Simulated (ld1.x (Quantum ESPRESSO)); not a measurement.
# A PAW potential for neodymium, from input to tests

Do these settings give a usable potential? It is generated, then checked for transferability, scattering, ghosts and hardness.

Method: ld1.x (Quantum ESPRESSO) 7.5, PBE, scalar-relativistic.

### 1 The design

The settings as typed:

```json
{
  "element": "neodymium (Nd, Z = 60)",
  "type": "PAW",
  "frozen core": "[Kr] 4d10",
  "valence charge": "14",
  "reference configuration": "4f4 5s2 5p6 5d0 6s1.75 6p0 (charge +0.25)",
  "partial waves": "5s (bound): rcut 1.90, rcutus 2.50 bohr; 6s (bound): rcut 1.90, rcutus 2.50 bohr; 5p (bound): rcut 2.70, rcutus 3.25 bohr; 6p (bound, empty): rcut 2.70, rcutus 3.25 bohr; 5d (bound, empty): rcut 2.60, rcutus 2.85 bohr; 5d channel at 3.4 Ry: rcut 2.60, rcutus 2.85 bohr; 4f (bound): rcut 1.60, rcutus 1.85 bohr; 4f channel at 0.55 Ry: rcut 1.60, rcutus 1.85 bohr",
  "local potential": "all-electron potential smoothed inside 3.10 bohr (lloc = -1)",
  "core correction": "Bessel-smoothed model core inside 1.75 bohr",
  "augmentation charge": "PSQ, inside the norm-conserving radii"
}
```

An earlier all-electron run gives the scale for the radii.

All-electron outer shells of the reference configuration (PBE, scalar-relativistic, ld1.x):

| shell | level (eV) | outermost node (bohr) | outermost maximum (bohr) |
| --- | --- | --- | --- |
| 4p | -227.33 | 0.32 | 0.59 |
| 4d | -118.03 | 0.29 | 0.62 |
| 5s | -41.84 | 0.72 | 1.32 |
| 5p | -23.47 | 0.77 | 1.50 |
| 6s | -4.62 | 1.77 | 3.74 |
| 5d | -3.17 | 0.88 | 2.21 |
| 4f | -3.12 | – | 0.67 |
| 6p | -2.17 | 2.13 | 4.86 |

### 2 Generating the potential

Nd.in reads:

```
 &input
   title='Nd', zed=60., rel=1, dft='PBE', iswitch=3,
   config='[Xe] 4f4 5d0 6s1.75 6p0',
   nld=4, rlderiv=3.55, eminld=-5.0, emaxld=5.0, deld=0.02
 /
 &inputp
   pseudotype=3, lpaw=.true., tm=.true., lloc=-1, rcloc=3.10,
   nlcc=.true., new_core_ps=.true., rcore=1.75,
   which_augfun='PSQ', rmatch_augfun_nc=.true.,
   file_pseudopw='Nd.UPF', file_wfcaegen='ae.wfc', file_wfcncgen='nc.wfc', file_beta='beta', file_chi='chi', file_wfcusgen='us.wfc'
 /
8
5S  1  0   2.00   0.00  1.90  2.50  0.0
6S  2  0   1.75   0.00  1.90  2.50  0.0
5P  2  1   6.00   0.00  2.70  3.25  0.0
6P  3  1   0.00   0.00  2.70  3.25  0.0
5D  3  2   0.00   0.00  2.60  2.85  0.0
5D  3  2   0.00   3.40  2.60  2.85  0.0
4F  4  3   4.00   0.00  1.60  1.85  0.0
4F  4  3   0.00   0.55  1.60  1.85  0.0
 &test
   configts(1)='4f4 5s2 5p6 5d0 6s1.75 6p0'
 /
```

On the command line:

```bash
ld1.x < Nd.in > Nd.out
```

Output in Nd.out (without the banner and most projector matrices):

```text
     Program LD1 v.7.5
     --------------------------- All-electron run ----------------------------

     Nd
     scalar relativistic calculation

     atomic number is 60.00
     dft =PBE   lsd =0 sic =0 latt =0  beta=0.20 tr2=1.0E-14
     Exchange-correlation= PBE
                           (   1   4   3   4   0   0   0)
     mesh =1257 r(mesh) = 100.04854 a.u. xmin = -7.00 dx = 0.01250
     1 Ry =  13.60569312 eV, c = 137.03599908

     n l     nl                  e(Ry)          e(Ha)          e(eV)
     1 0     1S 1( 2.00)     -3190.2195     -1595.1097    -43405.1473
     2 0     2S 1( 2.00)      -516.0785      -258.0392     -7021.6051
     2 1     2P 1( 6.00)      -461.3300      -230.6650     -6276.7144
     3 0     3S 1( 2.00)      -112.0431       -56.0215     -1524.4236
     3 1     3P 1( 6.00)       -94.7796       -47.3898     -1289.5422
     4 0     4S 1( 2.00)       -22.3612       -11.1806      -304.2393
     4 1     4P 1( 6.00)       -16.7083        -8.3541      -227.3275
     3 2     3D 1(10.00)       -70.8409       -35.4204      -963.8389
     5 0     5S 1( 2.00)        -3.0755        -1.5377       -41.8439
     5 1     5P 1( 6.00)        -1.7250        -0.8625       -23.4693
     4 2     4D 1(10.00)        -8.6754        -4.3377      -118.0342
     4 3     4F 1( 4.00)        -0.2290        -0.1145        -3.1152
     5 2     5D 1( 0.00)        -0.2332        -0.1166        -3.1727
     6 0     6S 1( 1.75)        -0.3394        -0.1697        -4.6183
     6 1     6P 1( 0.00)        -0.1596        -0.0798        -2.1709

     final scf error:  9.9E-15 reached in  32 iterations

     Etot =  -19247.901604 Ry,   -9623.950802 Ha, -261881.042482 eV

     Ekin =   20487.052501 Ry,   10243.526251 Ha,  278740.549328 eV
     Encl =  -46743.297694 Ry,  -23371.648847 Ha, -635974.963975 eV
     Eh   =    7452.537817 Ry,    3726.268909 Ha,  101396.942526 eV
     Exc  =    -444.194229 Ry,    -222.097114 Ha,   -6043.570361 eV

     normalization and overlap integrals

     s(1S/1S) =  1.000000  <r> =   0.0236  <r2> =    0.0008  r(max) =   0.0151
     s(2S/2S) =  1.000000  <r> =   0.1010  <r2> =    0.0120  r(max) =   0.0857
     s(2P/2P) =  1.000000  <r> =   0.0888  <r2> =    0.0096  r(max) =   0.0693
     s(3S/3S) =  1.000000  <r> =   0.2663  <r2> =    0.0810  r(max) =   0.2449
     s(3P/3P) =  1.000000  <r> =   0.2645  <r2> =    0.0811  r(max) =   0.2389
     s(4S/4S) =  1.000000  <r> =   0.6073  <r2> =    0.4161  r(max) =   0.5659
     s(4P/4P) =  1.000000  <r> =   0.6431  <r2> =    0.4703  r(max) =   0.5875
     s(3D/3D) =  1.000000  <r> =   0.2417  <r2> =    0.0688  r(max) =   0.1956
     s(5S/5S) =  1.000000  <r> =   1.4730  <r2> =    2.4408  r(max) =   1.3240
     s(5P/5P) =  1.000000  <r> =   1.7282  <r2> =    3.3957  r(max) =   1.5003
     s(4D/4D) =  1.000000  <r> =   0.7071  <r2> =    0.5802  r(max) =   0.6176
     s(4F/4F) =  1.000000  <r> =   1.1236  <r2> =    1.8045  r(max) =   0.6657
     s(5D/5D) =  1.000000  <r> =   3.1756  <r2> =   12.3792  r(max) =   2.2104
     s(6S/6S) =  1.000000  <r> =   4.3175  <r2> =   21.0754  r(max) =   3.7365
     s(6P/6P) =  1.000000  <r> =   5.7737  <r2> =   37.9065  r(max) =   4.8581

     ------------------------ End of All-electron run ------------------------

     --------------------- Generating PAW atomic setup --------------------

      Generating local potential from pseudized AE potential:
      Matching radius rcloc =   3.1000

      Local pseudo, rcloc= 3.098 Estimated cut-off energy=     2.54 Ry

      Computing core charge for nlcc:

       r > 1.77 : true rho core
      Core charge pseudized with two Bessel functions
      Integrated core pseudo-charge :   2.13
      Wfc-us  5S rcutus= 2.474  Estimated cut-off energy=     9.13 Ry
      Wfc-us  6S rcutus= 2.474  Estimated cut-off energy=    18.49 Ry
      Wfc-us  5P rcutus= 3.257  Estimated cut-off energy=     8.30 Ry
      Wfc-us  6P rcutus= 3.257  Estimated cut-off energy=    15.58 Ry
      Wfc-us  5D rcutus= 2.874  Estimated cut-off energy=    13.72 Ry
      Wfc-us  5D rcutus= 2.874  Estimated cut-off energy=    13.48 Ry
      Wfc-us  4F rcutus= 1.832  Estimated cut-off energy=    47.34 Ry
      Wfc-us  4F rcutus= 1.832  Estimated cut-off energy=    75.46 Ry

     Required augmentation: PSQ   radius:    3.250000

     Q pseudized with Bessel functions
     Expected ecutrho=     231.5038 due to l1=  3   l2=  3

     Estimated PAW energy = -536.889107 Ryd

     The PAW screened D coefficients
     0.67418     0.85362     0.00000     0.00000     0.00000     0.00000
     0.00000     0.00000
     0.85362     0.32836     0.00000     0.00000     0.00000     0.00000
     0.00000     0.00000
     0.00000     0.00000    -1.15908     0.20299     0.00000     0.00000
     0.00000     0.00000
     0.00000     0.00000     0.20299    -0.10223     0.00000     0.00000
     0.00000     0.00000
     0.00000     0.00000     0.00000     0.00000    -0.16417    -0.04853
     0.00000     0.00000
     0.00000     0.00000     0.00000     0.00000    -0.04853     0.39674
     0.00000     0.00000
     0.00000     0.00000     0.00000     0.00000     0.00000     0.00000
    -1.96600    -1.31052
     0.00000     0.00000     0.00000     0.00000     0.00000     0.00000
    -1.31052    -1.43390

     The PAW descreened D coefficients (US)
    -1.18235    -0.65681     0.00000     0.00000     0.00000     0.00000
     0.00000     0.00000
    -0.65681    -0.69628     0.00000     0.00000     0.00000     0.00000
     0.00000     0.00000
     0.00000     0.00000     1.07946    -0.35861     0.00000     0.00000
     0.00000     0.00000
     0.00000     0.00000    -0.35861    -2.09808     0.00000     0.00000
     0.00000     0.00000
     0.00000     0.00000     0.00000     0.00000     0.10773     0.33549
     0.00000     0.00000
     0.00000     0.00000     0.00000     0.00000     0.33549     1.44717
     0.00000     0.00000
     0.00000     0.00000     0.00000     0.00000     0.00000     0.00000
     2.02948     1.02598
     0.00000     0.00000     0.00000     0.00000     0.00000     0.00000
     1.02598    -0.21556

     ------------------- End of pseudopotential generation -------------------

     [... the all-electron block is printed once more ...]


     Computing logarithmic derivative in   3.53221
     Computing logarithmic derivative in   3.53221
     Computing the partial wave expansion
     R is outside the sphere for l=    0 j= 0.00
     R is outside the sphere for l=    0 j= 0.00
     R is outside the sphere for l=    1 j= 0.00
     R is outside the sphere for l=    1 j= 0.00
     R is outside the sphere for l=    2 j= 0.00
     R is outside the sphere for l=    2 j= 0.00
     R is outside the sphere for l=    3 j= 0.00
     R is outside the sphere for l=    3 j= 0.00

     ---------------------- Testing the pseudopotential ----------------------

     Nd
     scalar relativistic calculation

     atomic number is 60.00   valence charge is 14.00
     dft = SLA  PW   PBX  PBC   lsd =0 sic =0 latt =0  beta=0.20 tr2=1.0E-14
     mesh =1257 r(mesh) = 100.04854 xmin = -7.00 dx = 0.01250

     n l     nl             e AE (Ry)        e PS (Ry)    De AE-PS (Ry)
     4 3     4F   1( 4.00)       -0.22896       -0.22901        0.00005
     1 0     5S   1( 2.00)       -3.07547       -3.07550        0.00003
     2 1     5P   1( 6.00)       -1.72496       -1.72500        0.00003
     3 2     5D   1( 0.00)       -0.23319       -0.23321        0.00002
     2 0     6S   1( 1.75)       -0.33944       -0.33946        0.00002
     3 1     6P   1( 0.00)       -0.15956       -0.15957        0.00001

     eps = 6.8E-15  iter =  9

     Etot =  -19247.901604 Ry,   -9623.950802 Ha, -261881.042482 eV
     Etotps =  -536.889112 Ry,    -268.444556 Ha,   -7304.748499 eV

     Ekin =     221.055436 Ry,     110.527718 Ha,    3007.612427 eV
     Encl =    -413.629026 Ry,    -206.814513 Ha,   -5627.709591 eV
     Ehrt =      99.878670 Ry,      49.939335 Ha,    1358.918531 eV
     Ecxc =    -444.194192 Ry,    -222.097096 Ha,   -6043.569865 eV
     (Ecc =      -2.186456 Ry,      -1.093228 Ha,     -29.748244 eV)

     ---------------------- End of pseudopotential test ----------------------
```

It took 3.5 s on 1 thread of Intel Xeon 6975P-C, shared host. This counts the later configuration tests of the new file too.

Partial waves on a coarse radial grid (AE all-electron, PS pseudo):

```csv
r (bohr),6s AE,6s PS
0.163,0.0884,0.1858
0.325,-0.0382,0.3493
0.488,-0.1567,0.4747
0.650,-0.0511,0.5488
0.813,0.1088,0.5681
0.975,0.2180,0.5356
1.138,0.2557,0.4604
1.300,0.2332,0.3566
1.463,0.1700,0.2371
1.625,0.0847,0.1160
1.788,-0.0100,0.0008
1.950,-0.1036,-0.1019
2.113,-0.1916,-0.1923
2.275,-0.2698,-0.2701
2.438,-0.3378,-0.3378
2.600,-0.3945,-0.3945
2.763,-0.4410,-0.4410
2.925,-0.4775,-0.4775
3.088,-0.5055,-0.5055
3.250,-0.5256,-0.5256
3.413,-0.5391,-0.5391
3.575,-0.5465,-0.5465
3.738,-0.5487,-0.5487
3.900,-0.5464,-0.5464
4.063,-0.5401,-0.5401
4.225,-0.5305,-0.5305
```

### 3 Testing the new file in other configurations

Nd.test.in reads:

```
 &input
   title='Nd', zed=60., rel=1, dft='PBE', iswitch=2,
   config='[Xe] 4f4 5d0 6s1.75 6p0'
 /
 &test
   file_pseudo='Nd.UPF', nconf=8,
   configts(1)='4f4 5s2 5p6 5d0 6s1.75 6p0',
   configts(2)='4f4 5s2 5p6 5d0 6s2 6p0',
   configts(3)='4f4 5s2 5p6 5d0 6s1 6p0',
   configts(4)='4f4 5s2 5p6 5d0 6s0 6p0',
   configts(5)='4f4 5s2 5p6 5d0.5 6s1.5 6p0',
   configts(6)='4f4 5s2 5p5 5d0 6s2 6p0',
   configts(7)='4f4 5s1 5p6 5d0 6s2 6p0',
   configts(8)='4f4 5s2 5p6 5d0 6s1.5 6p0'
 /
```

On the command line:

```bash
ld1.x < Nd.test.in > Nd.test.out
```

Nd.test.out, the pseudopotential blocks:

```text
     ---------------------- Testing the pseudopotential ----------------------

     Nd
     scalar relativistic calculation

     atomic number is 60.00   valence charge is 14.00
     dft =SLA  PW   PBX  PBC   lsd =0 sic =0 latt =0  beta=0.20 tr2=1.0E-14
     mesh =1257 r(mesh) = 100.04854 xmin = -7.00 dx = 0.01250

     n l     nl             e AE (Ry)        e PS (Ry)    De AE-PS (Ry)
     4 3     4F   1( 4.00)       -0.22896       -0.22901        0.00005
     1 0     5S   1( 2.00)       -3.07547       -3.07550        0.00003
     2 1     5P   1( 6.00)       -1.72496       -1.72500        0.00003
     3 2     5D   1( 0.00)       -0.23319       -0.23321        0.00002
     2 0     6S   1( 1.75)       -0.33944       -0.33946        0.00002
     3 1     6P   1( 0.00)       -0.15956       -0.15957        0.00001

     eps = 9.5E-15  iter =  8

     Etot =  -19247.901601 Ry,   -9623.950800 Ha, -261881.042444 eV
     Etotps =  -536.889111 Ry,    -268.444556 Ha,   -7304.748486 eV

     Ekin =     221.055437 Ry,     110.527718 Ha,    3007.612439 eV
     Encl =    -413.629025 Ry,    -206.814513 Ha,   -5627.709584 eV
     Ehrt =      99.878669 Ry,      49.939335 Ha,    1358.918524 eV
     Ecxc =    -444.194192 Ry,    -222.097096 Ha,   -6043.569865 eV
     (Ecc =      -2.186456 Ry,      -1.093228 Ha,     -29.748244 eV)

     ---------------------- End of pseudopotential test ----------------------

     ---------------------- Testing the pseudopotential ----------------------

     Nd
     [...]
     n l     nl             e AE (Ry)        e PS (Ry)    De AE-PS (Ry)
     4 3     4F   1( 4.00)       -0.12871       -0.12975        0.00104
     1 0     5S   1( 2.00)       -2.97396       -2.97429        0.00033
     2 1     5P   1( 6.00)       -1.62347       -1.62399        0.00052
     3 2     5D   1( 0.00)       -0.14092       -0.14107        0.00015
     2 0     6S   1( 2.00)       -0.25737       -0.25747        0.00010
     3 1     6P   1( 0.00)       -0.09054       -0.09030       -0.00024

     eps = 9.9E-15  iter = 13

     Etot =  -19247.976098 Ry,   -9623.988049 Ha, -261882.056035 eV
     Etotps =  -536.963657 Ry,    -268.481828 Ha,   -7305.762733 eV
     dEtot_ae =      -0.074497 Ry
     dEtot_ps =      -0.074546 Ry,   Delta E=       0.000048 Ry

     [...]
     ---------------------- End of pseudopotential test ----------------------

     ---------------------- Testing the pseudopotential ----------------------

     Nd
     [...]
     n l     nl             e AE (Ry)        e PS (Ry)    De AE-PS (Ry)
     4 3     4F   1( 4.00)       -0.56207       -0.55887       -0.00320
     1 0     5S   1( 2.00)       -3.41257       -3.41156       -0.00101
     2 1     5P   1( 6.00)       -2.06109       -2.05953       -0.00156
     3 2     5D   1( 0.00)       -0.53759       -0.53703       -0.00056
     2 0     6S   1( 1.00)       -0.60255       -0.60229       -0.00026
     3 1     6P   1( 0.00)       -0.38499       -0.38697        0.00198

     eps = 3.7E-15  iter = 15

     Etot =  -19247.549946 Ry,   -9623.774973 Ha, -261876.257938 eV
     Etotps =  -536.537422 Ry,    -268.268711 Ha,   -7299.963509 eV
     dEtot_ae =       0.351655 Ry
     dEtot_ps =       0.351689 Ry,   Delta E=      -0.000035 Ry

     [...]
     ---------------------- End of pseudopotential test ----------------------

     ---------------------- Testing the pseudopotential ----------------------

     Nd
     [...]
     n l     nl             e AE (Ry)        e PS (Ry)    De AE-PS (Ry)
     4 3     4F   1( 4.00)       -1.07123       -1.06798       -0.00325
     1 0     5S   1( 2.00)       -3.92700       -3.92698       -0.00003
     2 1     5P   1( 6.00)       -2.57111       -2.57047       -0.00064
     3 2     5D   1( 0.00)       -0.99726       -0.99700       -0.00026
     2 0     6S   1( 0.00)       -0.98448       -0.98559        0.00111
     3 1     6P   1( 0.00)       -0.70745       -0.71600        0.00856  !

     eps = 4.4E-15  iter = 16

     Etot =  -19246.757139 Ry,   -9623.378569 Ha, -261865.471244 eV
     Etotps =  -535.744323 Ry,    -267.872162 Ha,   -7289.172856 eV
     dEtot_ae =       1.144462 Ry
     dEtot_ps =       1.144788 Ry,   Delta E=      -0.000326 Ry

     [...]
     ---------------------- End of pseudopotential test ----------------------

     ---------------------- Testing the pseudopotential ----------------------

     Nd
     [...]
     n l     nl             e AE (Ry)        e PS (Ry)    De AE-PS (Ry)
     4 3     4F   1( 4.00)       -0.08461       -0.08695        0.00234
     1 0     5S   1( 2.00)       -2.92586       -2.92505       -0.00081
     2 1     5P   1( 6.00)       -1.57855       -1.57908        0.00053
     3 2     5D   1( 0.50)       -0.11447       -0.11440       -0.00007
     2 0     6S   1( 1.50)       -0.24048       -0.24064        0.00016
     3 1     6P   1( 0.00)       -0.08205       -0.08094       -0.00111

     eps = 6.0E-15  iter = 22

     Etot =  -19247.915433 Ry,   -9623.957716 Ha, -261881.230634 eV
     Etotps =  -536.902889 Ry,    -268.451444 Ha,   -7304.935940 eV
     dEtot_ae =      -0.013832 Ry
     dEtot_ps =      -0.013778 Ry,   Delta E=      -0.000054 Ry

     [...]
     ---------------------- End of pseudopotential test ----------------------
```

3 tests gave no usable energy difference (4f4 5s2 5p5 5d0 6s2 6p0; 4f4 5s1 5p6 5d0 6s2 6p0; 4f4 5s2 5p6 5d0 6s1.5 6p0); the test run stopped with "negative rho".

The tests as a table, with energies relative to 4f4 5s2 5p6 5d0 6s1.75 6p0.

```tsv
valence configuration	charge	ΔE all-electron (eV)	error AE − PS (meV)
4f4 5s2 5p6 5d0 6s2 6p0	0	-1.014	+0.7
4f4 5s2 5p6 5d0 6s1 6p0	+1	4.785	-0.5
4f4 5s2 5p6 5d0 6s0 6p0	+2	15.571	-4.4
4f4 5s2 5p6 5d0.5 6s1.5 6p0	0	-0.188	-0.7
```

### 4 Does it scatter like the atom?

Taken from the files of the generation run. The phase is arctan(r·u′/u) with u = r·R, unwrapped, with energies in Ry. A pole is an energy at which the radial function vanishes at the test radius. The pseudo phase is shifted by a multiple of π to meet the all-electron one at the reference energy. Levels narrower than the energy grid can be missing from the poles. Left out: s, p, where the overlap operator is not positive , so their phases aren't trusted. The last column is the largest difference on the grid between −1 and +1 Ry.

| channel | radius (bohr) | reference (Ry) | poles AE | poles PS | window around the reference with phases within 0.05 rad (Ry) | largest difference near zero (rad) |
| --- | --- | --- | --- | --- | --- | --- |
| d | 3.53 | -0.23 | 0.21, 3.88 | 0.22, 3.89 | below 1.5 | 0.012 |
| f | 3.53 | -0.23 | -0.20, 2.32 | -0.20, 2.34 | below 3.6 | 0.001 |

Phases (rad) along the scan:

```csv
E (Ry),d AE,d PS,f AE,f PS
-5.00,1.441,1.442,1.448,1.448
-4.48,1.434,1.434,1.442,1.442
-3.96,1.424,1.425,1.435,1.435
-3.44,1.413,1.413,1.425,1.425
-2.92,1.398,1.398,1.415,1.415
-2.40,1.377,1.378,1.401,1.401
-1.88,1.347,1.348,1.382,1.382
-1.36,1.294,1.296,1.355,1.355
-0.84,1.163,1.165,1.312,1.312
-0.32,-0.102,-0.101,1.113,1.113
0.20,-1.565,-1.561,-1.958,-1.958
0.72,-1.763,-1.755,-2.406,-2.406
1.24,-2.007,-1.984,-4.058,-4.056
1.76,-3.138,-3.021,-4.556,-4.554
2.28,-4.337,-4.322,-4.704,-4.701
2.80,-4.562,-4.561,-4.802,-4.795
3.32,-4.653,-4.653,-4.929,-4.907
3.84,-4.708,-4.708,-5.346,-5.185
4.36,-4.754,-4.751,-7.255,-6.825
4.88,-4.801,-4.794,-7.656,-7.570
```

### 5 Plane-wave convergence, by spherical Bessel functions

A separate test, outside the generator: the pseudo-atom's Hamiltonian at the reference potential is diagonalised in spherical Bessel functions j_l(qr) that vanish at 20 bohr, with q² up to the cutoff.

No cutoffs are read. The overlap operator is not positive in s, p (lowest eigenvalue -1.417), so the test is not defined there. The ghost test is not conclusive.

### 6 What came out

| quantity | value |
| --- | --- |
| cutoffs | not determined |
| bound ghosts | not determined |
| largest test error (AE − PS) | -4.4 meV, for 4f4 5s2 5p6 5d0 6s0 6p0 (3 tests unsolved) |
| largest phase difference near zero energy, channels read | 0.012 rad |
| lowest eigenvalue of the overlap (Bessel basis) | -1.417 (s) |
| density cutoff estimated by the generator | 232 Ry |

The overlap operator is not positive definite in s, p, so a plane-wave run would break down once the basis is large enough. The worst unpolarised test, 4f4 5s2 5p6 5d0 6s0 6p0, is off by 4.4 meV on 15.6 eV; by total energies transferability rates as very good where solved. The test run broke off, so later configurations gave nothing; the verdict rests on few tests. No cutoffs are read. Ghosts could not be judged. Near zero energy the phases of the channels with partial waves that could be evaluated agree within 0.012 rad.
